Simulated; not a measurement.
# RhPb: one candidate structure

Aim: relax RhPb from this start, CuAu (L1_0) type (P4/mmm, No. 123), and see where it ends.

Method: DFT PBE, scalar-relativistic, plane waves, PAW.

**1. The starting structure**

It takes space group P4/mmm (No. 123, tetragonal). Conventional cell: a = 3.181 Å, b = 3.181 Å, c = 4.170 Å, α = 90.00°, β = 90.00°, γ = 90.00°. Rh (site symmetry 4/mmm) is surrounded by 8 Pb at 3.07 Å and 4 Rh at 3.18 Å. Pb (site symmetry 4/mmm) is surrounded by 8 Rh at 3.07 Å and 4 Pb at 3.18 Å.

Structure file:

```
Rh Pb
1.0
     3.18135    0.00000    0.00000
     0.00000    3.18135    0.00000
     0.00000    0.00000    4.16984
Rh Pb
1 1
Direct
  0.50000 0.50000 0.50000
  0.00000 0.00000 0.00000
```

**2. Probe: one point at the start**

File input.yaml:

```yaml
crystal:
  lattice:
    - [3.181348594, 0.0, 0.0]
    - [0.0, 3.181348594, 0.0]
    - [0.0, 0.0, 4.16983905]
  atoms:
    - { symbol: Rh, position: [0.5, 0.5, 0.5] }
    - { symbol: Pb, position: [0.0, 0.0, 0.0] }
basis:
  ecutwfc: 420
kpoints:
  mp_grid: { grid: [6, 6, 4] }
hamiltonian:
  xc: pbe
scf:
  occupations: { method: gaussian, width: 0.1 }
  lower_state_search: "off"
output:
  forces: true
  stress: true
  eigenvalues: true
```

Started as:

```console
dft run input.yaml --threads 1 --pin off --max-ram 2560MiB --backend cpu --events-out ev --progress --plain --runs-dir out
```

Standard output, cut to the lines that bear on the results:

```text
Warning: RAYON_NUM_THREADS=1 ignored (pool sized by the plan → 1); use --threads N
[...]
Pseudopotentials: kind: paw
Pseudopotential: Rh, paw, valence charge 17, recommended cutoff 420 eV (normal), Rh.paw
Pseudopotential: Pb, paw, valence charge 14, recommended cutoff 420 eV (normal), Pb.paw
Functional definition: PBE
[...]
Crystal: 2 atoms, lattice volume = 42.203 Å³
Basis set: ecut = 420 eV, 821 PW (Γ), exchange–correlation on 48×48×60 points (8 copies of the dense FFT grid, shifted against one another)
Bands: 20, of which v1, the nominal top of the filled ones, is band 16 counted from 1 (15 counted from 0)
Symmetry: 16 space group operations
Space group: P4/mmm (ITA 123), of the structure as read, at distance tolerance 3.5e-5 Å
[...]
SCF converged after 6 iterations
Free energy (F): -18308.783629 eV
[...]
E sigma→0 (E₀):  -18308.778904 eV
Entropy (-TS):   -0.009450 eV (-4.725 meV/atom)
Fermi energy:    15.061571 eV
[...]
--- Forces (eV/Å), atoms counted from 1 ---
  atom   1  Rh     0.00000000     0.00000000     0.00000000
  atom   2  Pb    -0.00000000    -0.00000000     0.00000000
[...]
--- Stress (GPa, compression-positive) ---
       -3.466515       0.000000       0.000000
        0.000000      -3.466515       0.000000
        0.000000       0.000000     -13.107974
  P = ⅓ Tr σ = -6.6803 GPa (-66.803 kbar)
--- Band table (eV; the first three rows and the last of 30) ---
  k-point 0: bands = ["-62.6888", "-30.6272", "-30.5828", "-30.5828", "-2.4415", "-2.0843", "-1.7896", "-1.7896", "-1.7812", "3.4940", "12.3054", "12.3380", "14.0174", "14.0174", "14.2414", "14.5255", "18.0666", "19.8372", "19.8372", "25.4753"]
[...]
```

Wall time 1.5 s (1 thread of Arm Neoverse V1, shared host); peak memory 0.3 GiB.

Read-out: pressure -6.7 GPa, largest force 0.00 eV/Å, gap on this mesh none (metal). Stress or forces are large, so a loose relaxation on a coarse mesh comes first.

[end of part 1 of 4]
